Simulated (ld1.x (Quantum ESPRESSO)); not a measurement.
# A TM potential for terbium, from input to tests

Aim: build the potential from the settings below, then test how well it stands in for the atom: other configurations, scattering, ghost states and the plane-wave cutoff that it needs.

Method: ld1.x (Quantum ESPRESSO) 7.5, PBE, scalar-relativistic.

### Step 1. Starting point

Typed settings, in words:

```
element                 : terbium (Tb, Z = 65)
type                    : norm-conserving Troullier–Martins (Kleinman–Bylander form)
frozen core             : [Xe]
valence charge          : 11
reference configuration : 4f9 5d0 6s2 6p0
partial waves           : 6s (bound): rc 2.95 bohr; 6p (bound, empty): rc 3.25 bohr; 5d (bound, empty): rc 2.90 bohr; 4f (bound): rc 1.20 bohr
local potential         : all-electron potential smoothed inside 2.15 bohr (lloc = -1)
core correction         : a·sin(br)/r model core inside 1.05 bohr
```

An earlier all-electron run gives the scale for the radii.

All-electron outer shells of the reference configuration (PBE, scalar-relativistic, ld1.x):

```csv
shell,level (eV),outermost node (bohr),outermost maximum (bohr)
5s,-47.48,0.64,1.18
5p,-24.83,0.69,1.35
6s,-3.70,1.60,3.54
4f,-3.03,–,0.56
5d,-1.30,0.78,2.12
6p,-1.17,1.96,4.83
```

### Step 2. Generating the potential

Contents of Tb.in:

```
 &input
   title='Tb', zed=65., rel=1, dft='PBE', iswitch=3,
   config='[Xe] 4f9 5d0 6s2 6p0',
   nld=4, rlderiv=3.55, eminld=-2.0, emaxld=5.0, deld=0.02
 /
 &inputp
   pseudotype=2, tm=.true., lloc=-1, rcloc=2.15,
   nlcc=.true., rcore=1.05,
   file_pseudopw='Tb.UPF', file_wfcaegen='ae.wfc', file_wfcncgen='nc.wfc', file_beta='beta', file_chi='chi'
 /
4
6S  1  0   2.00   0.00  2.95  2.95  0.0
6P  2  1   0.00   0.00  3.25  3.25  0.0
5D  3  2   0.00   0.00  2.90  2.90  0.0
4F  4  3   9.00   0.00  1.20  1.20  0.0
 &test
   configts(1)='4f9 5d0 6s2 6p0'
 /
```

On the command line:

```bash
ld1.x < Tb.in > Tb.out
```

What the program wrote to Tb.out (without the banner and most projector matrices):

```text
     Program LD1 v.7.5
     --------------------------- All-electron run ----------------------------

     Tb
     scalar relativistic calculation

     atomic number is 65.00
     dft =PBE   lsd =0 sic =0 latt =0  beta=0.20 tr2=1.0E-14
     Exchange-correlation= PBE
                           (   1   4   3   4   0   0   0)
     mesh =1263 r(mesh) =  99.54529 a.u. xmin = -7.00 dx = 0.01250
     1 Ry =  13.60569312 eV, c = 137.03599908

     n l     nl                  e(Ry)          e(Ha)          e(eV)
     1 0     1S 1( 2.00)     -3811.8057     -1905.9029    -51862.2592
     2 0     2S 1( 2.00)      -631.8709      -315.9354     -8597.0414
     2 1     2P 1( 6.00)      -561.4285      -280.7143     -7638.6239
     3 0     3S 1( 2.00)      -140.1452       -70.0726     -1906.7726
     3 1     3P 1( 6.00)      -118.4253       -59.2126     -1611.2582
     4 0     4S 1( 2.00)       -27.7556       -13.8778      -377.6348
     4 1     4P 1( 6.00)       -20.6065       -10.3033      -280.3658
     3 2     3D 1(10.00)       -90.1443       -45.0722     -1226.4764
     5 0     5S 1( 2.00)        -3.4900        -1.7450       -47.4834
     5 1     5P 1( 6.00)        -1.8249        -0.9125       -24.8292
     4 2     4D 1(10.00)       -10.7983        -5.3992      -146.9188
     4 3     4F 1( 9.00)        -0.2226        -0.1113        -3.0293
     5 2     5D 1( 0.00)        -0.0956        -0.0478        -1.3001
     6 0     6S 1( 2.00)        -0.2723        -0.1361        -3.7045
     6 1     6P 1( 0.00)        -0.0861        -0.0431        -1.1719

     final scf error:  9.3E-15 reached in  29 iterations

     Etot =  -23417.890058 Ry,  -11708.945029 Ha, -318616.625721 eV

     Ekin =   25206.987023 Ry,   12603.493512 Ha,  342958.529995 eV
     Encl =  -57232.422066 Ry,  -28616.211033 Ha, -778686.771319 eV
     Eh   =    9119.289929 Ry,    4559.644965 Ha,  124074.260275 eV
     Exc  =    -511.744945 Ry,    -255.872472 Ha,   -6962.644673 eV

     normalization and overlap integrals

     s(1S/1S) =  1.000000  <r> =   0.0215  <r2> =    0.0006  r(max) =   0.0136
     s(2S/2S) =  1.000000  <r> =   0.0915  <r2> =    0.0099  r(max) =   0.0772
     s(2P/2P) =  1.000000  <r> =   0.0809  <r2> =    0.0080  r(max) =   0.0632
     s(3S/3S) =  1.000000  <r> =   0.2393  <r2> =    0.0655  r(max) =   0.2205
     s(3P/3P) =  1.000000  <r> =   0.2381  <r2> =    0.0657  r(max) =   0.2150
     s(4S/4S) =  1.000000  <r> =   0.5414  <r2> =    0.3309  r(max) =   0.5031
     s(4P/4P) =  1.000000  <r> =   0.5736  <r2> =    0.3743  r(max) =   0.5289
     s(3D/3D) =  1.000000  <r> =   0.2165  <r2> =    0.0551  r(max) =   0.1761
     s(5S/5S) =  1.000000  <r> =   1.3267  <r2> =    1.9829  r(max) =   1.1772
     s(5P/5P) =  1.000000  <r> =   1.5733  <r2> =    2.8232  r(max) =   1.3507
     s(4D/4D) =  1.000000  <r> =   0.6238  <r2> =    0.4517  r(max) =   0.5491
     s(4F/4F) =  1.000000  <r> =   0.9101  <r2> =    1.1651  r(max) =   0.5561
     s(5D/5D) =  1.000000  <r> =   3.4626  <r2> =   15.4701  r(max) =   2.1183
     s(6S/6S) =  1.000000  <r> =   4.1636  <r2> =   19.7612  r(max) =   3.5364
     s(6P/6P) =  1.000000  <r> =   5.9742  <r2> =   41.2636  r(max) =   4.8337

     ------------------------ End of All-electron run ------------------------

     --------------------- Generating NC pseudopotential ---------------------

      Generating local potential from pseudized AE potential:
      Matching radius rcloc =   2.1500

      Local pseudo, rcloc= 2.172 Estimated cut-off energy=     5.32 Ry

      Computing core charge for nlcc:

       r > 1.05 : true rho core
       r < 1.05 : rho core = a sin(br)/r    a=  12.41  b=   2.20

      Integrated core pseudo-charge :  13.20

      Wfc   6S  rcut= 2.932  Using Troullier-Martins method

      Wfc   6P  rcut= 3.240  Using Troullier-Martins method

      Wfc   5D  rcut= 2.932  Using Troullier-Martins method

      Wfc   4F  rcut= 1.192  Using Troullier-Martins method

     ------------------- End of pseudopotential generation -------------------

     [... the all-electron block is printed once more ...]


     Computing logarithmic derivative in   3.55865
     Computing logarithmic derivative in   3.55865
     Computing the partial wave expansion
     R is outside the sphere for l=    0 j= 0.00
     R is outside the sphere for l=    1 j= 0.00
     R is outside the sphere for l=    2 j= 0.00
     R is outside the sphere for l=    3 j= 0.00

     ---------------------- Testing the pseudopotential ----------------------

     Tb
     scalar relativistic calculation

     atomic number is 65.00   valence charge is 11.00
     dft =PBE   lsd =0 sic =0 latt =0  beta=0.20 tr2=1.0E-14
     mesh =1263 r(mesh) =  99.54529 xmin = -7.00 dx = 0.01250

     n l     nl             e AE (Ry)        e PS (Ry)    De AE-PS (Ry)
     4 3     4F   1( 9.00)       -0.22265       -0.22263       -0.00002
     3 2     5D   1( 0.00)       -0.09556       -0.09556       -0.00000
     1 0     6S   1( 2.00)       -0.27228       -0.27228        0.00000
     2 1     6P   1( 0.00)       -0.08613       -0.08613       -0.00000

     eps = 2.8E-15  iter =  6

     Etot =  -23417.890058 Ry,  -11708.945029 Ha, -318616.625721 eV
     Etotps =  -110.287005 Ry,     -55.143503 Ha,   -1500.531151 eV

     Ekin =     273.344414 Ry,     136.672207 Ha,    3719.040209 eV
     Encl =    -228.252676 Ry,    -114.126338 Ha,   -3105.535861 eV
     Ehrt =      92.458816 Ry,      46.229408 Ha,    1257.966279 eV
     Ecxc =     -40.096480 Ry,     -20.048240 Ha,    -545.540404 eV
     (Ecc =     -17.733903 Ry,      -8.866951 Ha,    -241.282037 eV)
     Epseu=    -207.741079 Ry,    -103.870540 Ha,   -2826.461374 eV

     ---------------------- End of pseudopotential test ----------------------
```

It took 1.9 s on 1 thread of Neoverse-V2, shared host. (Generation and the later configuration tests together.)

All-electron and pseudo partial waves u(r) = r·R(r), from the program's wave files:

| r (bohr) | 4f AE | 4f PS | 6s AE | 6s PS |
| --- | --- | --- | --- | --- |
| 0.163 | 0.2645 | 0.0474 | -0.0991 | 0.0120 |
| 0.325 | 0.8053 | 0.4653 | 0.0850 | 0.0242 |
| 0.488 | 1.0486 | 1.0584 | 0.1300 | 0.0374 |
| 0.650 | 1.0413 | 1.1927 | -0.0256 | 0.0516 |
| 0.813 | 0.9338 | 1.0013 | -0.1747 | 0.0675 |
| 0.975 | 0.8059 | 0.8138 | -0.2423 | 0.0855 |
| 1.138 | 0.6850 | 0.6850 | -0.2338 | 0.1063 |
| 1.300 | 0.5802 | 0.5802 | -0.1738 | 0.1303 |
| 1.463 | 0.4910 | 0.4910 | -0.0853 | 0.1585 |
| 1.625 | 0.4167 | 0.4167 | 0.0132 | 0.1911 |
| 1.788 | 0.3545 | 0.3545 | 0.1115 | 0.2288 |
| 1.950 | 0.3031 | 0.3031 | 0.2018 | 0.2709 |
| 2.113 | 0.2600 | 0.2600 | 0.2821 | 0.3170 |
| 2.275 | 0.2244 | 0.2244 | 0.3500 | 0.3644 |
| 2.438 | 0.1943 | 0.1943 | 0.4065 | 0.4108 |
| 2.600 | 0.1692 | 0.1692 | 0.4516 | 0.4523 |
| 2.763 | 0.1479 | 0.1479 | 0.4869 | 0.4869 |
| 2.925 | 0.1300 | 0.1300 | 0.5130 | 0.5130 |
| 3.088 | 0.1147 | 0.1147 | 0.5315 | 0.5315 |
| 3.250 | 0.1017 | 0.1017 | 0.5432 | 0.5432 |
| 3.413 | 0.0904 | 0.0904 | 0.5491 | 0.5491 |
| 3.575 | 0.0807 | 0.0807 | 0.5498 | 0.5498 |
| 3.738 | 0.0722 | 0.0722 | 0.5461 | 0.5461 |
| 3.900 | 0.0648 | 0.0648 | 0.5388 | 0.5388 |
| 4.063 | 0.0582 | 0.0582 | 0.5281 | 0.5281 |
| 4.225 | 0.0525 | 0.0525 | 0.5149 | 0.5149 |

### Step 3. Testing the new file in other configurations

Contents of Tb.test.in:

```
 &input
   title='Tb', zed=65., rel=1, dft='PBE', iswitch=2,
   config='[Xe] 4f9 5d0 6s2 6p0'
 /
 &test
   file_pseudo='Tb.UPF', nconf=8,
   configts(1)='4f9 5d0 6s2 6p0',
   configts(2)='4f9 5d0 6s1 6p0',
   configts(3)='4f9 5d0 6s0 6p0',
   configts(4)='4f8 5d0 6s0 6p0',
   configts(5)='4f9 5d1 6s0 6p0',
   configts(6)='4f10 5d0 6s0 6p0',
   configts(7)='4f9 5d1 6s1 6p0',
   configts(8)='4f8 5d1 6s2 6p0'
 /
```

On the command line:

```bash
ld1.x < Tb.test.in > Tb.test.out
```

Tb.test.out, the pseudopotential blocks, each with the warnings that came before it:

```text
     BEWARE! Errors in PS-KS equations
     ---------------------- Testing the pseudopotential ----------------------

     Tb
     scalar relativistic calculation

     atomic number is 65.00   valence charge is 11.00
     dft =PBE   lsd =0 sic =0 latt =0  beta=0.20 tr2=1.0E-14
     mesh =1263 r(mesh) =  99.54529 xmin = -7.00 dx = 0.01250

     n l     nl             e AE (Ry)        e PS (Ry)    De AE-PS (Ry)
     4 3     4F   1( 9.00)       -0.22265       -0.22263       -0.00002
     3 2     5D   1( 0.00)       -0.09556       -0.09556       -0.00000
     1 0     6S   1( 2.00)       -0.27228       -0.27228        0.00000
     2 1     6P   1( 0.00)       -0.08613       -0.08613       -0.00000

     eps = 4.3E-15  iter = 12

     Etot =  -23417.890058 Ry,  -11708.945029 Ha, -318616.625721 eV
     Etotps =  -110.287006 Ry,     -55.143503 Ha,   -1500.531164 eV

     Ekin =     273.344412 Ry,     136.672206 Ha,    3719.040193 eV
     Encl =    -228.252676 Ry,    -114.126338 Ha,   -3105.535864 eV
     Ehrt =      92.458816 Ry,      46.229408 Ha,    1257.966281 eV
     Ecxc =     -40.096480 Ry,     -20.048240 Ha,    -545.540405 eV
     (Ecc =     -17.733903 Ry,      -8.866951 Ha,    -241.282037 eV)
     Epseu=    -207.741079 Ry,    -103.870539 Ha,   -2826.461370 eV

     ---------------------- End of pseudopotential test ----------------------

     ---------------------- Testing the pseudopotential ----------------------

     Tb
     [...]
     n l     nl             e AE (Ry)        e PS (Ry)    De AE-PS (Ry)
     4 3     4F   1( 9.00)       -0.68946       -0.68785       -0.00161
     3 2     5D   1( 0.00)       -0.51132       -0.51263        0.00131
     1 0     6S   1( 1.00)       -0.64230       -0.64345        0.00115
     2 1     6P   1( 0.00)       -0.39677       -0.39616       -0.00061

     eps = 6.4E-15  iter = 11

     Etot =  -23417.437082 Ry,  -11708.718541 Ha, -318610.462666 eV
     Etotps =  -109.833481 Ry,     -54.916740 Ha,   -1494.360634 eV
     dEtot_ae =       0.452976 Ry
     dEtot_ps =       0.453526 Ry,   Delta E=      -0.000549 Ry

     [...]
     ---------------------- End of pseudopotential test ----------------------

     BEWARE! Errors in PS-KS equations
     Warning: n=2, l=1 expected 0 nodes, found 1
     ---------------------- Testing the pseudopotential ----------------------

     Tb
     [...]
     n l     nl             e AE (Ry)        e PS (Ry)    De AE-PS (Ry)
     4 3     4F   1( 9.00)       -1.23653       -1.23969        0.00316
     3 2     5D   1( 0.00)       -0.99868       -1.00753        0.00885  !
     1 0     6S   1( 0.00)       -1.05344       -1.06191        0.00847  !
     2 1     6P   1( 0.00)       -0.73916       -0.87980        0.14064  !

     eps = 2.3E-15  iter =  7

     Etot =  -23416.590081 Ry,  -11708.295041 Ha, -318598.938634 eV
     Etotps =  -108.982639 Ry,     -54.491320 Ha,   -1482.784344 eV
     dEtot_ae =       1.299977 Ry
     dEtot_ps =       1.304367 Ry,   Delta E=      -0.004390 Ry

     [...]
     ---------------------- End of pseudopotential test ----------------------

     Warning: n=1, l=0 expected 0 nodes, found 1
     Warning: n=4, l=3 expected 0 nodes, found 1
     ---------------------- Testing the pseudopotential ----------------------

     Tb
     [...]
     n l     nl             e AE (Ry)        e PS (Ry)    De AE-PS (Ry)
     4 3     4F   1( 8.00)       -2.51531       -2.74824        0.23293  !
     3 2     5D   1( 0.00)       -1.82132       -1.89877        0.07744  !
     1 0     6S   1( 0.00)       -1.67715       -2.13137        0.45422  !
     2 1     6P   1( 0.00)       -1.27135       -1.27135        0.00000

     eps = 3.8E-15  iter =  7

     Etot =  -23414.730380 Ry,  -11707.365190 Ha, -318573.636102 eV
     Etotps =  -107.018580 Ry,     -53.509290 Ha,   -1456.061954 eV
     dEtot_ae =       3.159679 Ry
     dEtot_ps =       3.268427 Ry,   Delta E=      -0.108748 Ry

     [...]
     ---------------------- End of pseudopotential test ----------------------

     ---------------------- Testing the pseudopotential ----------------------

     Tb
     [...]
     n l     nl             e AE (Ry)        e PS (Ry)    De AE-PS (Ry)
     4 3     4F   1( 9.00)       -0.56756       -0.54741       -0.02016  !
     3 2     5D   1( 1.00)       -0.43214       -0.42981       -0.00233
     1 0     6S   1( 0.00)       -0.58770       -0.58939        0.00169
     2 1     6P   1( 0.00)       -0.35860       -0.36033        0.00173

     eps = 2.0E-15  iter = 10

     Etot =  -23417.293439 Ry,  -11708.646719 Ha, -318608.508297 eV
     Etotps =  -109.687463 Ry,     -54.843731 Ha,   -1492.373959 eV
     dEtot_ae =       0.596620 Ry
     dEtot_ps =       0.599543 Ry,   Delta E=      -0.002924 Ry

     [...]
     ---------------------- End of pseudopotential test ----------------------

     BEWARE! Errors in PS-KS equations
     Warning: n=3, l=2 expected 0 nodes, found 3
     ---------------------- Testing the pseudopotential ----------------------

     Tb
     [...]
     n l     nl             e AE (Ry)        e PS (Ry)    De AE-PS (Ry)
     4 3     4F   1(10.00)       -0.26556       -0.00295       -0.26261  !
     3 2     5D   1( 0.00)       -0.35798       -0.35798        0.00000
     1 0     6S   1( 0.00)       -0.54316       -0.54316        0.00000
     2 1     6P   1( 0.00)       -0.32901       -0.32901        0.00000

     eps = 3.6E-15  iter = 44

     Etot =  -23417.306725 Ry,  -11708.653362 Ha, -318608.689064 eV
     Etotps =   -17.763409 Ry,      -8.881705 Ha,    -241.683496 eV
     dEtot_ae =       0.583334 Ry
     dEtot_ps =      92.523597 Ry,   Delta E=     -91.940264 Ry

     [...]
     ---------------------- End of pseudopotential test ----------------------

     ---------------------- Testing the pseudopotential ----------------------

     Tb
     [...]
     n l     nl             e AE (Ry)        e PS (Ry)    De AE-PS (Ry)
     4 3     4F   1( 9.00)       -0.16516       -0.15387       -0.01129  !
     3 2     5D   1( 1.00)       -0.06939       -0.06879       -0.00060
     1 0     6S   1( 1.00)       -0.25509       -0.25645        0.00136
     2 1     6P   1( 0.00)       -0.08227       -0.08336        0.00109

     eps = 6.6E-15  iter = 11

     Etot =  -23417.708250 Ry,  -11708.854125 Ha, -318614.152090 eV
     Etotps =  -110.103862 Ry,     -55.051931 Ha,   -1498.039354 eV
     dEtot_ae =       0.181809 Ry
     dEtot_ps =       0.183145 Ry,   Delta E=      -0.001336 Ry

     [...]
     ---------------------- End of pseudopotential test ----------------------

     ---------------------- Testing the pseudopotential ----------------------

     Tb
     [...]
     n l     nl             e AE (Ry)        e PS (Ry)    De AE-PS (Ry)
     4 3     4F   1( 8.00)       -0.65926       -0.81055        0.15129  !
     3 2     5D   1( 1.00)       -0.17811       -0.19656        0.01845  !
     1 0     6S   1( 2.00)       -0.30826       -0.30342       -0.00484
     2 1     6P   1( 0.00)       -0.09790       -0.09233       -0.00557  !

     eps = 9.7E-15  iter = 16

     Etot =  -23417.588581 Ry,  -11708.794291 Ha, -318612.523920 eV
     Etotps =  -109.927639 Ry,     -54.963820 Ha,   -1495.641724 eV
     dEtot_ae =       0.301477 Ry
     dEtot_ps =       0.359367 Ry,   Delta E=      -0.057890 Ry

     [...]
     ---------------------- End of pseudopotential test ----------------------
```

2 tests gave no usable energy difference (4f9 5d0 6s0 6p0; 4f10 5d0 6s0 6p0).

Excitation and ionisation energies from 4f9 5d0 6s2 6p0, with the error of the potential. A star marks tests that logged a warning.

```csv
valence configuration,charge,ΔE all-electron (eV),error AE − PS (meV)
4f9 5d0 6s1 6p0,+1,6.163,-7.5
4f8 5d0 6s0 6p0 *,+3,42.990,-1480
4f9 5d1 6s0 6p0,+1,8.117,-40
4f9 5d1 6s1 6p0,0,2.474,-18
4f8 5d1 6s2 6p0,0,4.102,-788
```

### Step 4. Logarithmic derivatives

Taken from the files of the generation run. The phase is arctan(r·u′/u) with u = r·R, unwrapped, with energies in Ry. A pole is an energy at which the radial function vanishes at the test radius. The pseudo phase is shifted by a multiple of π to meet the all-electron one at the reference energy. Levels narrower than the energy grid can be missing from the poles. The last column is the largest difference on the grid between −1 and +1 Ry.

| channel | radius (bohr) | reference (Ry) | poles AE | poles PS | window around the reference with phases within 0.05 rad (Ry) | largest difference near zero (rad) |
| --- | --- | --- | --- | --- | --- | --- |
| s | 3.56 | -0.27 | 1.01 | 0.90, 3.48 | below 1.3 | 0.022 |
| p | 3.56 | -0.09 | -1.79, 1.95 | -0.49, 1.93 | -0.4 to 0.3 | 3.093 |
| d | 3.56 | -0.10 | 0.31, 3.69 | 0.31, 3.74 | the whole range | 0.001 |
| f | 3.56 | -0.22 | -0.21, 2.41 | -0.21, 2.54 | below 0.9 | 0.040 |

Phases (rad) along the scan:

| E (Ry) | p AE | p PS | s AE | s PS |
| --- | --- | --- | --- | --- |
| -2.00 | 1.267 | 1.354 | 1.335 | 1.333 |
| -1.52 | -1.768 | 1.318 | 1.282 | 1.280 |
| -1.04 | -1.846 | 1.256 | 1.173 | 1.170 |
| -0.56 | -1.956 | 1.026 | 0.818 | 0.816 |
| -0.08 | -2.252 | -2.252 | -0.773 | -0.776 |
| 0.40 | -3.544 | -3.468 | -1.387 | -1.398 |
| 0.88 | -4.400 | -4.366 | -1.544 | -1.566 |
| 1.36 | -4.604 | -4.592 | -1.629 | -1.680 |
| 1.84 | -4.697 | -4.697 | -1.704 | -1.889 |
| 2.32 | -4.761 | -4.779 | -1.808 | -3.849 |
| 2.80 | -4.822 | -4.886 | -2.056 | -4.563 |
| 3.28 | -4.905 | -5.213 | -3.290 | -4.682 |
| 3.76 | -5.083 | -7.211 | -4.317 | -4.748 |
| 4.24 | -5.920 | -7.659 | -4.525 | -4.809 |
| 4.72 | -7.368 | -7.764 | -4.609 | -4.895 |

### Step 5. Plane-wave convergence, by spherical Bessel functions

This step uses the generator's waves and projectors in a separate script. Basis: spherical Bessel functions vanishing at 20 bohr, q² up to the cutoff; potential fixed at the reference.

All-electron valence levels (Ry): 6s -0.2723, 6p -0.0861, 5d -0.0956, 4f -0.2226. The lowest levels of each channel (Ry) by cutoff; the last column sums, over occupied levels, occupation times the distance from the level at 400 Ry. A positive value at high cutoff is not a bound level.

| cutoff (Ry) | s #1 | s #2 | p #1 | p #2 | d #1 | f #1 | Σ f·Δε (mRy) |
| --- | --- | --- | --- | --- | --- | --- | --- |
| 8 | -2.5501 | -0.2716 | -0.0895 | 0.0305 | -0.0634 | 0.0939 | 2848.5 |
| 18 | -3.0771 | -0.2722 | -0.4800 | -0.0860 | -0.0954 | 0.0939 | 2847.3 |
| 35 | -3.0946 | -0.2723 | -0.5030 | -0.0861 | -0.0955 | 0.0939 | 2847.2 |
| 55 | -3.0947 | -0.2723 | -0.5031 | -0.0861 | -0.0955 | 0.0939 | 2847.1 |
| 90 | -3.0947 | -0.2723 | -0.5031 | -0.0861 | -0.0955 | 0.0939 | 2847.1 |
| 140 | -3.0947 | -0.2723 | -0.5031 | -0.0861 | -0.0955 | 0.0937 | 2846.0 |
| 230 | -3.0947 | -0.2723 | -0.5031 | -0.0861 | -0.0955 | -0.2177 | 42.7 |
| 260 | -3.0947 | -0.2723 | -0.5031 | -0.0861 | -0.0955 | -0.2218 | 6.4 |
| 400 | -3.0947 | -0.2723 | -0.5031 | -0.0861 | -0.0955 | -0.2225 | 0.0 |

The sum stays within 10 mRy from 260 Ry and within 1 mRy only somewhere over 300 Ry. The sum leaves out empty levels, which can need more. Ghost test: ghost states, bound below the all-electron valence or empty levels of the same l: s at -42.1 eV, p at -6.8 eV.

### Step 6. Summary of results

```
                                                quantity                                                                              value
               cutoffs for 10 and 1 mRy, occupied levels                                                             260 Ry and over 300 Ry
                                            bound ghosts                                                      s at -42.11 eV, p at -6.84 eV
                            largest test error (AE − PS)  -1480 meV, for 4f8 5d0 6s0 6p0 (one of 4 tests with a warning) (2 tests unsolved)
largest phase difference near zero energy, channels read                                                                          3.093 rad
```

It has a bound ghost (s, p), a state that the atom doesn't have, and that rules the file out. By total energies transferability is poor: the largest error is 1480 meV on 43.0 eV, for 4f8 5d0 6s0 6p0. Of the tests 2 gave no usable energy difference, which is a warning in itself. It counts as very hard, with 260 Ry needed at the looser tolerance. The tighter tolerance needs over 300 Ry, and converged work needs a cutoff nearer that. The slowest occupied level is 4f: taken alone it needs 260 Ry to come within 1 mRy, against 8 Ry for 6s. Of the channels read, p scatters worst near zero energy, by up to 3.09 rad. A step near π is an extra or missing state, not a misfit of shape. The pseudo curves have a pole with no partner nearby in the atom's: p at -0.49 Ry. These are tests on the free atom; a crystal test is still owed.
